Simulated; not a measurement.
# BiP: which structure is lowest

Which of 2 starting structures gives the lowest energy for BiP? Each is relaxed alike.

Method: DFT PBE, scalar-relativistic, plane waves, PAW.

## 1. Starting point

Symmetry: R-3m, No. 166, trigonal system. The conventional cell has a = 3.232 Å, b = 3.232 Å, c = 15.440 Å, α = 90.00°, β = 90.00°, γ = 120.00°. Bi (site symmetry -3m) has 6 P at 3.18 Å and 6 Bi at 3.23 Å as nearest neighbours. Around P (site symmetry -3m) lie 6 Bi at 3.18 Å and 6 P at 3.23 Å.

Structure file:

```xyz
2
Lattice="1.6159 0.9329 5.1468 -1.6159 0.9329 5.1468 0.0000 -1.8658 5.1468" Properties=species:S:1:pos:R:3 pbc="T T T"
Bi    0.0000    0.0000    0.0000
P     0.0000    0.0000    7.7202
```

This is candidate A: CuPt (L1_1) type (R-3m, No. 166).

## 2. Probe: one point at the start (candidate A)

File input.yaml:

```yaml
crystal:
  lattice:
    - [1.6158613325, 0.9329179753, 5.1468175777]
    - [-1.6158613325, 0.9329179753, 5.1468175777]
    - [0.0, -1.8658359506, 5.1468175777]
  atoms:
    - { symbol: Bi, position: [0.0, 0.0, 0.0] }
    - { symbol: P, position: [0.5, 0.5, 0.5] }
basis:
  ecutwfc: 420
kpoints:
  mp_grid: { grid: [6, 6, 6] }
hamiltonian:
  xc: pbe
scf:
  occupations: { method: gaussian, width: 0.1 }
  lower_state_search: "off"
output:
  forces: true
  stress: true
  eigenvalues: true
```

On the command line:

```console
$ dft run input.yaml --threads 1 --pin off --max-ram 2560MiB --backend cpu --events-out ev --progress --plain --runs-dir out
```

The program printed (excerpt; [...] marks lines left out):

```text
Warning: RAYON_NUM_THREADS=1 ignored (pool sized by the plan → 1); use --threads N
[...]
Pseudopotentials: kind: paw
Pseudopotential: Bi, paw, valence charge 15, recommended cutoff 420 eV (normal), Bi.paw
Pseudopotential: P, paw, valence charge 5, recommended cutoff 420 eV (normal), P.paw
Functional definition: PBE
[...]
Crystal: 2 atoms, lattice volume = 46.552 Å³
Basis set: ecut = 420 eV, 911 PW (Γ), FFT grids on a1−a3, a2−a3, a3, exchange–correlation on 48×48×80 points (8 copies of the dense FFT grid, shifted against one another)
Bands: 14, of which v1, the nominal top of the filled ones, is band 10 counted from 1 (9 counted from 0)
Symmetry: 12 space group operations
[...]
SCF converged after 6 iterations
Free energy (F): -13150.765166 eV
[...]
E sigma→0 (E₀):  -13150.759738 eV
Entropy (-TS):   -0.010854 eV (-5.427 meV/atom)
Fermi energy:    11.228581 eV
[...]
--- Forces (eV/Å), atoms counted from 1 ---
  atom   1  Bi    -0.00000000     0.00000000    -0.00000000
  atom   2  P      0.00000000     0.00000000     0.00000000
[...]
--- Stress (GPa, compression-positive) ---
        5.760837      -0.000000      -0.000000
       -0.000000       5.760837       0.000000
       -0.000000       0.000000      -3.936021
  P = ⅓ Tr σ = 2.5286 GPa (25.286 kbar)
--- Band table (eV; the first three rows and the last of 32) ---
  k-point 0: bands = ["-12.1794", "-12.1566", "-12.1566", "-11.9563", "-11.9563", "-3.2347", "1.3557", "5.2688", "13.5143", "13.5143", "16.3773", "17.8104", "17.8104", "19.0763"]
[...]
```

Run time: 0.74 s. Hardware: 1 thread of Intel Xeon 6975P-C (Granite Rapids), shared host; peak memory 0.34 GiB.

The probe gives pressure 2.5 GPa, largest force 0.00 eV/Å, gap on this mesh none (metal). By this gap the next run takes a mesh of 24×24×24.

## 3. Full relaxation (candidate A)

Changes to input.yaml since step 2:

```diff
@@ -11,3 +11,3 @@
 kpoints:
-  mp_grid: { grid: [6, 6, 6] }
+  mp_grid: { grid: [24, 24, 24] }
 hamiltonian:
@@ -16,3 +16,2 @@
   occupations: { method: gaussian, width: 0.1 }
-  lower_state_search: "off"
 output:
@@ -21 +20,6 @@
   eigenvalues: true
+relax:
+  adjacent_minimum: "off"
+  f_tol: 0.01
+  max_steps: 80
+  cell: { stress_tol: 0.05 }
```

On the command line:

```console
$ dft run input.yaml --threads 1 --pin off --max-ram 2560MiB --backend cpu --events-out ev --progress --plain --runs-dir out
```

The program printed:

```text
Warning: RAYON_NUM_THREADS=1 ignored (pool sized by the plan → 1); use --threads N
basis.fft_grid_basis auto: the FFT boxes are laid along the combinations [[1, 0, -1], [0, 1, -1], [0, 0, 1]] of the cell's own vectors, 3.232, 3.232 and 5.475 Å long. The dense box has 24×24×40 points. Along the cell's own vectors, as sized, it would have 40×40×40, 2.78 times as many. Of the 12 symmetry operations that the crystal satisfies within crystal.symmetry.tolerance (time reversal apart; of a slab, those that keep its plane) the dense box along the cell's own vectors carries 12, and the one as laid loses 8 of those. basis.fft_grid_basis: typed keeps the cell's own vectors: state it where this run's energies or levels are differenced outside the engine with another run's, or held beside a run that keeps those vectors.
Engine: dft, x86_64-unknown-linux-gnu
[... 4 set-up lines as earlier in the session ...]
  parameter kappa = 0.804
  parameter beta = 0.06672455060314922
  exchange = pbe_x(kappa = kappa, mu = beta*pi^2/3)
  correlation = pbe_c(beta = beta)
Crystal: 2 atoms, lattice volume = 46.552 Å³
Basis set: ecut = 420 eV, 911 PW (Γ), FFT grids on a1−a3, a2−a3, a3, exchange–correlation on 48×48×80 points (8 copies of the dense FFT grid, shifted against one another)
Bands: 14, of which v1, the nominal top of the filled ones, is band 10 counted from 1 (9 counted from 0)
[... 1 set-up line as earlier in the session ...]
Space group: R-3m (ITA 166), of the structure as read, at distance tolerance 3.6e-5 Å
k-points: 1313 of 13824
Non-local potential: Bi, projectors of the file, l = 0: 2, l = 1: 2, l = 2: 2, l = 3: 2
Non-local potential: P, projectors of the file, l = 0: 2, l = 1: 2, l = 2: 2
PAW form: soft (Blöchl's): semilocal exchange-correlation on the pseudo side does not see the compensation charge
PAW one-centre angular grid: Bi, 590 points (default); XC on 64 Gauss nodes
PAW one-centre angular grid: P, 110 points (default); XC on 64 Gauss nodes
Initial density: superposition of atomic densities (neutral atoms: chi_scale 0, normalization atom), corrected by the library's trained network
Initial wavefunctions: pseudopotential atomic-orbital guess
Functional: x = pbe(κ = 0.804, μ = 0.2195149727645171), c = pbe(β = 0.06672455060314922)
SCF iter   1: F=—  HF=-13150.722529 eV  |F-HF|=—  |Δ(HF+E_count)|=         —  Δρ=2.37e-3  dr2=9.03e-3  ethr=1.77e-3  ⟨swp⟩=5.4  Hψ=106112  notcnv=0
preconditioner: auto → none  [metal: Δε(μ)=0.001 eV  Ē_g=17.927 eV  σ=0.100 eV  W_gap=0.00  n_scr=8 (ndim 8)  ℏωp=24.3 eV  f_vac=0.000  D(μ)=1.50/eV (n_scr^D=14)  sad-step TF]
SCF iter   2: F=—  HF=-13150.720966 eV  |F-HF|=—  |Δ(HF+E_count)|=   1.56e-3  Δρ=1.82e-3  dr2=6.29e-3  ethr=4.52e-5  ⟨swp⟩=1.6  Hψ=30607  notcnv=0
SCF iter   3: F=—  HF=-13150.720189 eV  |F-HF|=—  |Δ(HF+E_count)|=   7.78e-4  Δρ=1.10e-3  dr2=1.14e-3  ethr=3.14e-5  ⟨swp⟩=1.1  Hψ=18216  notcnv=0
SCF iter   4: F=—  HF=-13150.719965 eV  |F-HF|=—  |Δ(HF+E_count)|=   2.24e-4  Δρ=4.36e-4  dr2=7.52e-5  ethr=5.69e-6  ⟨swp⟩=1.5  Hψ=19027  notcnv=0
SCF iter   5: F=—  HF=-13150.719979 eV  |F-HF|=—  |Δ(HF+E_count)|=   1.39e-5  Δρ=2.22e-4  dr2=1.95e-5  ethr=3.76e-7  ⟨swp⟩=2.0  Hψ=31356  notcnv=0
SCF iter   6: F=—  HF=-13150.719971 eV  |F-HF|=—  |Δ(HF+E_count)|=   7.31e-6  Δρ=9.41e-5  dr2=3.70e-6  ethr=9.76e-8  ⟨swp⟩=2.6  Hψ=31778  notcnv=0
SCF iter   7: F=—  HF=-13150.719969 eV  |F-HF|=—  |Δ(HF+E_count)|=   1.94e-6  Δρ=1.70e-5  dr2=1.23e-7  ethr=1.85e-8  ⟨swp⟩=2.3  Hψ=30585  notcnv=0
SCF iter   8: F=-13150.719969 eV  HF=-13150.719969 eV  |F-HF|=1.98e-9  |Δ(HF+E_count)|=   6.91e-8  Δρ=2.11e-6  dr2=2.05e-9  ethr=5.00e-10  ⟨swp⟩=6.9  Hψ=87579  notcnv=0
SCF 1 converged in 8 iterations: F = -13150.719969 eV  dr2 = 2.05e-9
relax step   1: F+E_penalty+E_count = -13150.71996942 eV  Δ(F+E_penalty+E_count) = +0.000e0 eV  max|allowed force component| = 1.037e-29 eV/Å  Δτ_max = 0.0000 Å  P = +2.359 GPa  Ω = 46.552 Å³  (8 SCF iters, dr2 threshold 1.00e-7 eV, accepted)
Crystal: 2 atoms, lattice volume = 48.923 Å³
Basis set: ecut = 420 eV, 953 PW (Γ), FFT grids on a1−a3, a2−a3, a3, exchange–correlation on 48×48×80 points (8 copies of the dense FFT grid, shifted against one another)
Initial density: handed on by an earlier stage of this run
Initial wavefunctions: those handed on with the density
iter 1 solved again at ethr=2.18e-4 eV; its pass at ethr=3.10e-3 eV (dr2=4.36e-2 eV) is discarded
SCF iter   1: F=—  HF=-13150.907043 eV  |F-HF|=—  |Δ(HF+E_count)|=         —  Δρ=5.59e-3  dr2=4.33e-2  ethr=2.18e-4  ⟨swp⟩=1.6  Hψ=151251  notcnv=0
preconditioner: auto → Kerker (q_TF=auto, 2.350 Å⁻¹)  [metal: Δε(μ)=0.004 eV  Ē_g=17.700 eV  σ=0.100 eV  W_gap=0.02  n_scr=14 (ndim 8)  ℏωp=23.7 eV  f_vac=0.000  D(μ)=1.52/eV (n_scr^D=14)]
SCF iter   2: F=—  HF=-13150.901154 eV  |F-HF|=—  |Δ(HF+E_count)|=   5.89e-3  Δρ=2.74e-3  dr2=8.46e-3  ethr=2.16e-4  ⟨swp⟩=1.3  Hψ=18993  notcnv=0
SCF iter   3: F=—  HF=-13150.899902 eV  |F-HF|=—  |Δ(HF+E_count)|=   1.25e-3  Δρ=6.85e-4  dr2=3.60e-4  ethr=4.23e-5  ⟨swp⟩=1.4  Hψ=19085  notcnv=0
SCF iter   4: F=—  HF=-13150.899877 eV  |F-HF|=—  |Δ(HF+E_count)|=   2.53e-5  Δρ=1.44e-4  dr2=1.08e-5  ethr=1.80e-6  ⟨swp⟩=2.2  Hψ=23366  notcnv=0
SCF iter   5: F=—  HF=-13150.899876 eV  |F-HF|=—  |Δ(HF+E_count)|=   5.81e-7  Δρ=3.01e-5  dr2=6.15e-7  ethr=5.42e-8  ⟨swp⟩=2.5  Hψ=29696  notcnv=0
SCF iter   6: F=-13150.899876 eV  HF=-13150.899876 eV  |F-HF|=8.40e-10  |Δ(HF+E_count)|=   1.55e-7  Δρ=7.01e-6  dr2=3.64e-8  ethr=1.00e-9  ⟨swp⟩=7.6  Hψ=98172  notcnv=0
SCF 2 converged in 6 iterations: F = -13150.899876 eV  dr2 = 3.64e-8
relax step   2: F+E_penalty+E_count = -13150.89987616 eV  Δ(F+E_penalty+E_count) = -1.799e-1 eV  max|allowed force component| = 1.683e-29 eV/Å  Δτ_max = 0.0000 Å  P = -1.298 GPa  Ω = 48.923 Å³  energy of the carried Pulay correction = -4.909e-4 eV  (6 SCF iters, dr2 threshold 2.00e-7 eV, accepted)
Crystal: 2 atoms, lattice volume = 47.609 Å³
Basis set: ecut = 420 eV, 945 PW (Γ), FFT grids on a1−a3, a2−a3, a3, exchange–correlation on 48×48×80 points (8 copies of the dense FFT grid, shifted against one another)
iter 1 solved again at ethr=1.36e-4 eV; its pass at ethr=3.10e-3 eV (dr2=2.72e-2 eV) is discarded
SCF iter   1: F=—  HF=-13151.045589 eV  |F-HF|=—  |Δ(HF+E_count)|=         —  Δρ=4.56e-3  dr2=2.73e-2  ethr=1.36e-4  ⟨swp⟩=2.1  Hψ=140957  notcnv=0
preconditioner: auto → Kerker (q_TF=auto, 2.361 Å⁻¹)  [metal: Δε(μ)=0.001 eV  Ē_g=17.814 eV  σ=0.100 eV  W_gap=0.00  n_scr=14 (ndim 8)  ℏωp=24.1 eV  f_vac=0.000  D(μ)=1.38/eV (n_scr^D=8)]
SCF iter   2: F=—  HF=-13151.041505 eV  |F-HF|=—  |Δ(HF+E_count)|=   4.08e-3  Δρ=2.09e-3  dr2=4.87e-3  ethr=1.36e-4  ⟨swp⟩=1.4  Hψ=19143  notcnv=0
SCF iter   3: F=—  HF=-13151.040781 eV  |F-HF|=—  |Δ(HF+E_count)|=   7.24e-4  Δρ=5.47e-4  dr2=1.80e-4  ethr=2.44e-5  ⟨swp⟩=1.5  Hψ=19851  notcnv=0
SCF iter   4: F=—  HF=-13151.040787 eV  |F-HF|=—  |Δ(HF+E_count)|=   6.11e-6  Δρ=1.07e-4  dr2=6.27e-6  ethr=8.99e-7  ⟨swp⟩=2.1  Hψ=23367  notcnv=0
SCF iter   5: F=—  HF=-13151.040788 eV  |F-HF|=—  |Δ(HF+E_count)|=   9.32e-7  Δρ=2.30e-5  dr2=2.45e-7  ethr=3.13e-8  ⟨swp⟩=2.6  Hψ=31665  notcnv=0
SCF iter   6: F=-13151.040788 eV  HF=-13151.040788 eV  |F-HF|=3.59e-9  |Δ(HF+E_count)|=   9.31e-8  Δρ=5.48e-6  dr2=2.11e-8  ethr=1.00e-9  ⟨swp⟩=7.0  Hψ=92717  notcnv=0
SCF 3 converged in 6 iterations: F = -13151.040788 eV  dr2 = 2.11e-8
relax step   3: F+E_penalty+E_count = -13151.04078809 eV  Δ(F+E_penalty+E_count) = -1.409e-1 eV  max|allowed force component| = 2.465e-32 eV/Å  Δτ_max = 0.0000 Å  P = +0.562 GPa  Ω = 47.609 Å³  energy of the carried Pulay correction = -2.059e-4 eV  (6 SCF iters, dr2 threshold 2.00e-7 eV, accepted)
[... from here on, the SCF cycles and remarks between the steps are left out ...]
relax step   4: F+E_penalty+E_count = -13151.25750692 eV  Δ(F+E_penalty+E_count) = -2.167e-1 eV  max|allowed force component| = 2.104e-30 eV/Å  Δτ_max = 0.0000 Å  P = -0.310 GPa  Ω = 48.467 Å³  energy of the carried Pulay correction = -3.745e-4 eV  (6 SCF iters, dr2 threshold 2.00e-7 eV, accepted)
relax step   5: F+E_penalty+E_count = -13151.42407417 eV  Δ(F+E_penalty+E_count) = -1.666e-1 eV  max|allowed force component| = 4.207e-30 eV/Å  Δτ_max = 0.0000 Å  P = +2.232 GPa  Ω = 47.037 Å³  energy of the carried Pulay correction = -6.200e-5 eV  (6 SCF iters, dr2 threshold 2.00e-7 eV, accepted)
relax step   6: F+E_penalty+E_count = -13151.64247544 eV  Δ(F+E_penalty+E_count) = -2.184e-1 eV  max|allowed force component| = 2.104e-30 eV/Å  Δτ_max = 0.0000 Å  P = +2.577 GPa  Ω = 47.035 Å³  energy of the carried Pulay correction = -5.029e-5 eV  (6 SCF iters, dr2 threshold 2.00e-7 eV, accepted)
relax step   7: F+E_penalty+E_count = -13151.81329844 eV  Δ(F+E_penalty+E_count) = -1.708e-1 eV  max|allowed force component| = 2.104e-30 eV/Å  Δτ_max = 0.0000 Å  P = +2.578 GPa  Ω = 47.079 Å³  energy of the carried Pulay correction = -4.794e-5 eV  (6 SCF iters, dr2 threshold 2.00e-7 eV, accepted)
relax step   8: F+E_penalty+E_count = -13151.86758606 eV  Δ(F+E_penalty+E_count) = -5.429e-2 eV  max|allowed force component| = 2.104e-30 eV/Å  Δτ_max = 0.0000 Å  P = -1.046 GPa  Ω = 48.531 Å³  energy of the carried Pulay correction = -3.457e-4 eV  (5 SCF iters, dr2 threshold 2.00e-7 eV, accepted)
relax step   9: F+E_penalty+E_count = -13151.86936671 eV  Δ(F+E_penalty+E_count) = -1.781e-3 eV  max|allowed force component| = 1.578e-30 eV/Å  Δτ_max = 0.0000 Å  P = -0.031 GPa  Ω = 48.038 Å³  energy of the carried Pulay correction = -2.426e-4 eV  (4 SCF iters, dr2 threshold 2.00e-7 eV, accepted)
relax step  10: F+E_penalty+E_count = -13151.86941954 eV  Δ(F+E_penalty+E_count) = -5.283e-5 eV  max|allowed force component| = 4.207e-30 eV/Å  Δτ_max = 0.0000 Å  P = -0.034 GPa  Ω = 48.015 Å³  energy of the carried Pulay correction = -2.373e-4 eV  (4 SCF iters, dr2 threshold 6.72e-8 eV, accepted)
relax step  11: F+E_penalty+E_count = -13151.86942920 eV  Δ(F+E_penalty+E_count) = -9.667e-6 eV  max|allowed force component| = 5.259e-31 eV/Å  Δτ_max = 0.0000 Å  P = +0.000 GPa  Ω = 48.005 Å³  energy of the carried Pulay correction = -2.352e-4 eV  (3 SCF iters, dr2 threshold 9.01e-9 eV, accepted)
relax step  12: F+E_penalty+E_count = -13151.97291101 eV  Δ(F+E_penalty+E_count) = -1.035e-1 eV  max|allowed force component| = 2.301e-31 eV/Å  Δτ_max = 0.0000 Å  P = +2.945 GPa  Ω = 48.005 Å³  stress off target by 4.36e0 GPa  SCF on the basis re-selected at this cell (its energy is not comparable with the rows above)  (7 SCF iters)
relax step  13: F+E_penalty+E_count = -13152.01368151 eV  Δ(F+E_penalty+E_count) = -4.077e-2 eV  max|allowed force component| = 1.052e-30 eV/Å  Δτ_max = 0.0000 Å  P = +1.283 GPa  Ω = 49.118 Å³  energy of the carried Pulay correction = -2.323e-4 eV  (5 SCF iters, dr2 threshold 2.00e-7 eV, accepted)
Crystal: 2 atoms, lattice volume = 50.043 Å³
Basis set: ecut = 420 eV, 941 PW (Γ), FFT grids on a1−a3, a2−a3, a3, exchange–correlation on 54×54×60 points (8 copies of the dense FFT grid, shifted against one another)
iter 1 solved again at ethr=2.99e-6 eV; its pass at ethr=3.10e-3 eV (dr2=5.99e-4 eV) is discarded
SCF iter   1: F=—  HF=-13152.020744 eV  |F-HF|=—  |Δ(HF+E_count)|=         —  Δρ=8.20e-4  dr2=5.77e-4  ethr=2.99e-6  ⟨swp⟩=3.3  Hψ=146782  notcnv=0
preconditioner: auto → Kerker (q_TF=auto, 2.342 Å⁻¹)  [metal: Δε(μ)=0.013 eV  Ē_g=18.103 eV  σ=0.100 eV  W_gap=0.07  n_scr=14 (ndim 8)  ℏωp=23.5 eV  f_vac=0.000  D(μ)=0.07/eV (n_scr^D=0)]
SCF iter   2: F=—  HF=-13152.020675 eV  |F-HF|=—  |Δ(HF+E_count)|=   6.95e-5  Δρ=5.18e-4  dr2=2.36e-4  ethr=2.88e-6  ⟨swp⟩=1.1  Hψ=18623  notcnv=0
SCF iter   3: F=—  HF=-13152.020650 eV  |F-HF|=—  |Δ(HF+E_count)|=   2.47e-5  Δρ=1.42e-4  dr2=1.95e-5  ethr=1.18e-6  ⟨swp⟩=2.2  Hψ=24449  notcnv=0
SCF iter   4: F=—  HF=-13152.020655 eV  |F-HF|=—  |Δ(HF+E_count)|=   4.69e-6  Δρ=4.02e-5  dr2=8.61e-7  ethr=9.76e-8  ⟨swp⟩=2.1  Hψ=24596  notcnv=0
SCF iter   5: F=-13152.020655 eV  HF=-13152.020655 eV  |F-HF|=1.31e-8  |Δ(HF+E_count)|=   4.90e-7  Δρ=7.55e-6  dr2=1.87e-8  ethr=1.00e-9  ⟨swp⟩=8.1  Hψ=100628  notcnv=0
SCF 14 converged in 5 iterations: F = -13152.020655 eV  dr2 = 1.87e-8
relax step  14: F+E_penalty+E_count = -13152.02065534 eV  Δ(F+E_penalty+E_count) = -6.974e-3 eV  max|allowed force component| = 4.602e-31 eV/Å  Δτ_max = 0.0000 Å  P = -0.071 GPa  Ω = 50.043 Å³  energy of the carried Pulay correction = -4.208e-4 eV  (5 SCF iters, dr2 threshold 2.00e-7 eV, accepted)
Crystal: 2 atoms, lattice volume = 49.999 Å³
iter 1 solved again at ethr=1.95e-8 eV; its pass at ethr=3.10e-3 eV (dr2=3.90e-6 eV) is discarded
SCF iter   1: F=—  HF=-13152.020699 eV  |F-HF|=—  |Δ(HF+E_count)|=         —  Δρ=4.93e-5  dr2=2.04e-6  ethr=1.95e-8  ⟨swp⟩=3.1  Hψ=136470  notcnv=0
preconditioner: auto → Kerker (q_TF=auto, 2.342 Å⁻¹)  [metal: Δε(μ)=0.082 eV  Ē_g=18.107 eV  σ=0.100 eV  W_gap=0.39  n_scr=14 (ndim 8)  ℏωp=23.5 eV  f_vac=0.000  D(μ)=0.07/eV (n_scr^D=0)]
Step cancelled. What follows is not a result of the run: it is the report of the last solve that finished, which converged after 5 SCF iterations.
Free energy (F): -13152.020655 eV
Harris-Foulkes:  -13152.020655 eV  (|F-HF|=1.31e-8)
Internal energy: -13152.020329 eV  (E = F + TS)
E sigma→0 (E₀):  -13152.020492 eV
Entropy (-TS):   -0.000326 eV (-0.163 meV/atom)
Fermi energy:    10.008297 eV
--- Per-component energies (eV) ---
  E_band       = -88.569430
  E_kinetic    = 369.984490
  E_local      = -1565.420708  (includes V_loc(G=0)·N_el)
  E_nonlocal   = 595.428107
  E_hartree    = 504.902972
  E_xc         = -212.502291
  E_vxc        = -204.581715  (∫ρ·V_xc dr)
  E_paw        = -11232.463196  (= ΣΔE_a)
  E_vpaw       = -293.782571  (= ΣTr[D̂ρ^β])
  E_aug_tail   = -0.000510  (compensation charges beyond the density's cutoff)
  E_ewald      = -1611.949192
  E_smearing   = -0.000326  (= −TS)
  E_closure    = -0.000000  (closes the sum)
  Σ components = -13152.020655   (vs F -13152.020655, Δ=0.00e0)
--- Forces (eV/Å), atoms counted from 1 ---
  atom   1  Bi     0.00000000     0.00000000     0.00000000
  atom   2  P      0.00000000     0.00000000     0.00000000
  max |Σ_I F_I| component: 1.18e-30 eV/Å
--- Stress (GPa, compression-positive) ---
       -0.145674      -0.000000      -0.000000
       -0.000000      -0.145674       0.000000
        0.000000       0.000000      -0.018769
  P = ⅓ Tr σ = -0.1034 GPa (-1.034 kbar)
--- Band table (eV; the first three rows and the last of 1313) ---
  k-point 0: bands = ["-13.1401", "-13.1401", "-13.1398", "-13.1335", "-13.1335", "-3.8111", "4.3397", "8.2735", "8.2735", "8.2915", "13.9363", "13.9425", "13.9425", "15.5479"]
  k-point 1: bands = ["-13.1400", "-13.1398", "-13.1395", "-13.1336", "-13.1336", "-3.7904", "4.2569", "8.2783", "8.2932", "8.3225", "13.8140", "13.8231", "13.8275", "15.5385"]
  k-point 2: bands = ["-13.1397", "-13.1392", "-13.1389", "-13.1336", "-13.1336", "-3.7285", "4.0234", "8.2933", "8.3087", "8.4455", "13.4927", "13.5251", "13.5287", "15.5152"]
  k-point 1312: bands = ["-13.1471", "-13.1471", "-13.1350", "-13.1133", "-13.1133", "-1.3427", "-0.4101", "9.0902", "9.0902", "10.0022", "10.0533", "10.0677", "10.0677", "18.8793"]
End of that report.
Error: SIGTERM received: cancelled by the caller after 1 completed SCF iterations
```

Wall time 5.6 min (1 thread of Intel Xeon 6975P-C (Granite Rapids), shared host).

It was stopped at the time limit.

## 4. Candidate B: CrB type (Cmcm, No. 63)

The structure is orthorhombic, space group Cmcm (No. 63). Conventional cell: a = 4.159 Å, b = 10.973 Å, c = 4.131 Å, α = 90.00°, β = 90.00°, γ = 90.00°. Bi (site symmetry m2m) is surrounded by 7 P at 2.99 to 3.34 Å. P (site symmetry m2m) is surrounded by 2 P at 2.34 Å and 7 Bi at 2.99 to 3.34 Å.

```
Bi P
1.0
     2.07946   -5.48668    0.00000
     2.07946    5.48668    0.00000
     0.00000    0.00000    4.13082
Bi P
2 2
Direct
  0.85400 0.14600 0.75000
  0.14600 0.85400 0.25000
  0.55000 0.45000 0.75000
  0.45000 0.55000 0.25000
```

## 5. A first look at the start (candidate B)

File input.yaml:

```yaml
crystal:
  lattice:
    - [2.0794582004, -5.4866785626, 0.0]
    - [2.0794582004, 5.4866785626, 0.0]
    - [0.0, 0.0, 4.1308156143]
  atoms:
    - { symbol: Bi, position: [0.854, 0.146, 0.75] }
    - { symbol: Bi, position: [0.146, 0.854, 0.25] }
    - { symbol: P, position: [0.55, 0.45, 0.75] }
    - { symbol: P, position: [0.45, 0.55, 0.25] }
basis:
  ecutwfc: 420
kpoints:
  mp_grid: { grid: [6, 6, 4] }
hamiltonian:
  xc: pbe
scf:
  occupations: { method: gaussian, width: 0.1 }
  lower_state_search: "off"
output:
  forces: true
  stress: true
  eigenvalues: true
```

On the command line:

```console
$ dft run input.yaml --threads 1 --pin off --max-ram 2560MiB --backend cpu --events-out ev --progress --plain --runs-dir out
```

The program printed (excerpt; [...] marks lines left out):

```text
[...]
SCF converged after 7 iterations
Free energy (F): -26302.404806 eV
[...]
E sigma→0 (E₀):  -26302.396589 eV
Entropy (-TS):   -0.016435 eV (-4.109 meV/atom)
Fermi energy:    10.986498 eV
[...]
--- Forces (eV/Å), atoms counted from 1 ---
  atom   1  Bi     0.00000000     0.52269388     0.00000000
  atom   2  Bi    -0.00000000    -0.52269388     0.00000000
  atom   3  P     -0.00000000     0.01604813     0.00000000
  atom   4  P      0.00000000    -0.01604813     0.00000000
[...]
--- Stress (GPa, compression-positive) ---
       -0.024274      -0.000000       0.000000
       -0.000000      -1.112769      -0.000000
        0.000000      -0.000000       9.572122
  P = ⅓ Tr σ = 2.8117 GPa (28.117 kbar)
--- Band table (eV; the first three rows and the last of 39) ---
[... band rows left out ...]
[...]
```

Run time: 2.6 s. Hardware: 1 thread of Intel Xeon 6975P-C (Granite Rapids), shared host; peak memory 0.41 GiB.

The probe gives pressure 2.8 GPa, largest force 0.52 eV/Å, gap on this mesh none (metal). With stress or forces this large, a rough relaxation on a coarse mesh goes ahead of the careful one.

(Continued in part 2 of 3.)
